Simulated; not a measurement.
## Nudged elastic band run: Nb₄In₄H₂Se₈S

The input (input.yaml):

```yaml
crystal:
  lattice:
    - [6.919635, 0.0, 0.0]
    - [-3.459818, 5.99258, 0.0]
    - [0.0, 0.0, 19.320105]
  atoms:
    - { symbol: Nb, position: [0.01152043, 0.01519287, 0.27744511] }
    - { symbol: In, position: [0.3333333, 0.1666667, 0.0517596] }
    - { symbol: Se, position: [0.33373166, 0.17402848, 0.36581845] }
    - { symbol: Se, position: [0.33364074, 0.17402129, 0.19027594] }
    - { symbol: Nb, position: [0.00092279, 0.50544825, 0.2784566] }
    - { symbol: In, position: [0.3333333, 0.6666667, 0.0517596] }
    - { symbol: Se, position: [0.33601098, 0.67568623, 0.36140203] }
    - { symbol: Se, position: [0.33394353, 0.67409408, 0.19358211] }
    - { symbol: Nb, position: [0.49582956, 0.01331307, 0.27735328] }
    - { symbol: In, position: [0.8333333, 0.1666667, 0.0517596] }
    - { symbol: Se, position: [0.83225223, 0.17211994, 0.36212119] }
    - { symbol: Se, position: [0.83366063, 0.1736771, 0.19333514] }
    - { symbol: Nb, position: [0.49302944, 0.49600932, 0.27757473] }
    - { symbol: In, position: [0.8333333, 0.6666667, 0.0517596] }
    - { symbol: Se, position: [0.83267134, 0.67572237, 0.36134607] }
    - { symbol: Se, position: [0.83375776, 0.67406233, 0.194077] }
    - { symbol: S, position: [0.49603265, 0.54365239, 0.53416285] }
    - { symbol: H, position: [0.39245591, 0.34948959, 0.49783936] }
    - { symbol: H, position: [0.67291739, 0.62580876, 0.48996703] }
basis:
  ecutwfc: 420.0
kpoints:
  mp_grid: { grid: [2, 2, 1] }
hamiltonian:
  xc: pbesol
scf:
  occupations: { method: fermi_dirac, width: 0.02 }
  lower_state_search: "off"
neb:
  images: 3
  f_tol: 0.05
  initial_path: idpp
  max_iterations: 80
  constraints: [{ sites: [1, 5, 9, 13] }]
  final_atoms:
    - { symbol: Nb, position: [-0.00417042, 0.01331307, 0.27735328] }
    - { symbol: In, position: [0.3333333, 0.1666667, 0.0517596] }
    - { symbol: Se, position: [0.33225225, 0.17211994, 0.36212119] }
    - { symbol: Se, position: [0.33366065, 0.1736771, 0.19333514] }
    - { symbol: Nb, position: [-0.00697054, 0.49600932, 0.27757473] }
    - { symbol: In, position: [0.3333333, 0.6666667, 0.0517596] }
    - { symbol: Se, position: [0.33267136, 0.67572237, 0.36134607] }
    - { symbol: Se, position: [0.33375778, 0.67406233, 0.194077] }
    - { symbol: Nb, position: [0.51152045, 0.01519287, 0.27744511] }
    - { symbol: In, position: [0.8333333, 0.1666667, 0.0517596] }
    - { symbol: Se, position: [0.83373168, 0.17402848, 0.36581845] }
    - { symbol: Se, position: [0.83364076, 0.17402129, 0.19027594] }
    - { symbol: Nb, position: [0.50092281, 0.50544825, 0.2784566] }
    - { symbol: In, position: [0.8333333, 0.6666667, 0.0517596] }
    - { symbol: Se, position: [0.836011, 0.67568623, 0.36140203] }
    - { symbol: Se, position: [0.83394355, 0.67409408, 0.19358211] }
    - { symbol: S, position: [0.99603267, 0.54365239, 0.53416285] }
    - { symbol: H, position: [0.89245593, 0.34948959, 0.49783936] }
    - { symbol: H, position: [1.17291741, 0.62580876, 0.48996703] }
  order_check: true
```

Run as:

```bash
$ dft run input.yaml --threads 4 --pin off --max-ram 10240MiB --backend cpu --events-out ev --progress --plain --runs-dir out
```

Output, in part (warnings, iteration lines):

```
NEB end point (image 0): max|allowed force component| = 6.012e-3 eV/Å (the criterion of neb.relax_end_points is 1.000e-2)
NEB end point (image 4): max|allowed force component| = 6.008e-3 eV/Å (the criterion of neb.relax_end_points is 1.000e-2)
NEB iter   1: max|band force component| = 2.376e0 eV/Å  barrier→ = 0.3900 eV  barrier← = 0.3900 eV  Δτ_max = 0.2000 Å  (60 SCF iters)
NEB iter   2: max|band force component| = 7.910e-1 eV/Å  barrier→ = 0.1658 eV  barrier← = 0.1658 eV  Δτ_max = 0.1983 Å  (34 SCF iters)
NEB iter   3: max|band force component| = 1.500e-1 eV/Å  barrier→ = 0.0644 eV  barrier← = 0.0644 eV  CI = image 2  Δτ_max = 0.0839 Å  (31 SCF iters)
NEB iter   4: max|band force component| = 6.983e-2 eV/Å  barrier→ = 0.0575 eV  barrier← = 0.0575 eV  CI = image 2  Δτ_max = 0.1998 Å  (26 SCF iters)
NEB iter   5: max|band force component| = 1.189e-1 eV/Å  barrier→ = 0.0506 eV  barrier← = 0.0506 eV  CI = image 2  Δτ_max = 0.1006 Å  (26 SCF iters)
NEB iter   6: max|band force component| = 1.516e-1 eV/Å  barrier→ = 0.0451 eV  barrier← = 0.0451 eV  CI = image 2  Δτ_max = 0.2000 Å  (25 SCF iters)
NEB iter   7: max|band force component| = 1.336e-1 eV/Å  barrier→ = 0.0313 eV  barrier← = 0.0313 eV  CI = image 2  Δτ_max = 0.2000 Å  (27 SCF iters)
NEB iter   8: max|band force component| = 1.830e0 eV/Å  barrier→ = 0.0237 eV  barrier← = 0.0237 eV  CI = image 3  Δτ_max = 0.1007 Å  (23 SCF iters)
NEB iter   9: max|band force component| = 9.239e-1 eV/Å  barrier→ = 0.0280 eV  barrier← = 0.0280 eV  CI = image 2  Δτ_max = 0.2000 Å  (25 SCF iters)
NEB iter  10: max|band force component| = 7.425e-2 eV/Å  barrier→ = 0.0325 eV  barrier← = 0.0325 eV  CI = image 2  Δτ_max = 0.1992 Å  (25 SCF iters)
NEB iter  11: max|band force component| = 3.872e-2 eV/Å  barrier→ = 0.0345 eV  barrier← = 0.0345 eV  CI = image 2  Δτ_max = 0.0963 Å  (26 SCF iters)
NEB iter  12: max|band force component| = 3.315e-1 eV/Å  barrier→ = 0.0332 eV  barrier← = 0.0332 eV  CI = image 2  Δτ_max = 0.1997 Å  (9 SCF iters)
NEB iter  13: max|band force component| = 1.035e-1 eV/Å  barrier→ = 0.0323 eV  barrier← = 0.0323 eV  CI = image 2  Δτ_max = 0.2000 Å  (25 SCF iters)
NEB iter  14: max|band force component| = 9.189e-2 eV/Å  barrier→ = 0.0309 eV  barrier← = 0.0309 eV  CI = image 2  Δτ_max = 0.1801 Å  (27 SCF iters)
NEB iter  15: max|band force component| = 7.065e-2 eV/Å  barrier→ = 0.0290 eV  barrier← = 0.0290 eV  CI = image 2  Δτ_max = 0.1810 Å  (26 SCF iters)
NEB iter  16: max|band force component| = 3.190e-2 eV/Å  barrier→ = 0.0253 eV  barrier← = 0.0253 eV  CI = image 2  Δτ_max = 0.1963 Å  (22 SCF iters)
NEB iter  17: max|band force component| = 3.227e-1 eV/Å  barrier→ = 0.0218 eV  barrier← = 0.0218 eV  CI = image 2  Δτ_max = 0.1961 Å  (8 SCF iters)
NEB iter  18: max|band force component| = 7.259e-2 eV/Å  barrier→ = 0.0240 eV  barrier← = 0.0240 eV  CI = image 2  Δτ_max = 0.1997 Å  (24 SCF iters)
NEB iter  19: max|band force component| = 8.300e-2 eV/Å  barrier→ = 0.0280 eV  barrier← = 0.0280 eV  CI = image 2  Δτ_max = 0.2000 Å  (23 SCF iters)
NEB iter  20: max|band force component| = 7.338e-2 eV/Å  barrier→ = 0.0294 eV  barrier← = 0.0294 eV  CI = image 2  Δτ_max = 0.1786 Å  (25 SCF iters)
NEB iter  21: max|band force component| = 3.338e-2 eV/Å  barrier→ = 0.0271 eV  barrier← = 0.0271 eV  CI = image 2  CI's point: of a kind that is not told: the force calls were inconclusive, a negative curvature could not be distinguished from the path's own, the only one lies far off the path, or fixed occupations may fill a level only in part  Δτ_max = 0.0000 Å  (638 SCF iters)
```

The run converged. The band force fell under the threshold earlier too, but the program's further tests of the path sent the band on. By the program's own check the climbing image is of a kind that is not told: the force calls were inconclusive, a negative curvature could not be distinguished from the path's own, the only one lies far off the path, or fixed occupations may fill a level only in part (lowest curvatures found: -0.03 and 0.05 eV/Å²). Limits of this set-up: coarse k mesh, thin slab, slab without dipole correction, no dispersion correction for a molecule that may bind weakly.

Final band:

| image | path coordinate (Å) | energy (eV) |
| --- | --- | --- |
| 0 | 0.00 | 0.000 |
| 1 | 2.63 | 0.001 |
| 2 | 5.26 | 0.027 |
| 3 | 6.60 | 0.017 |
| 4 | 7.94 | 0.000 |

The run took 16 min on 4 threads of Arm Neoverse V2, with other jobs on the host, peak memory 3.7 GiB.
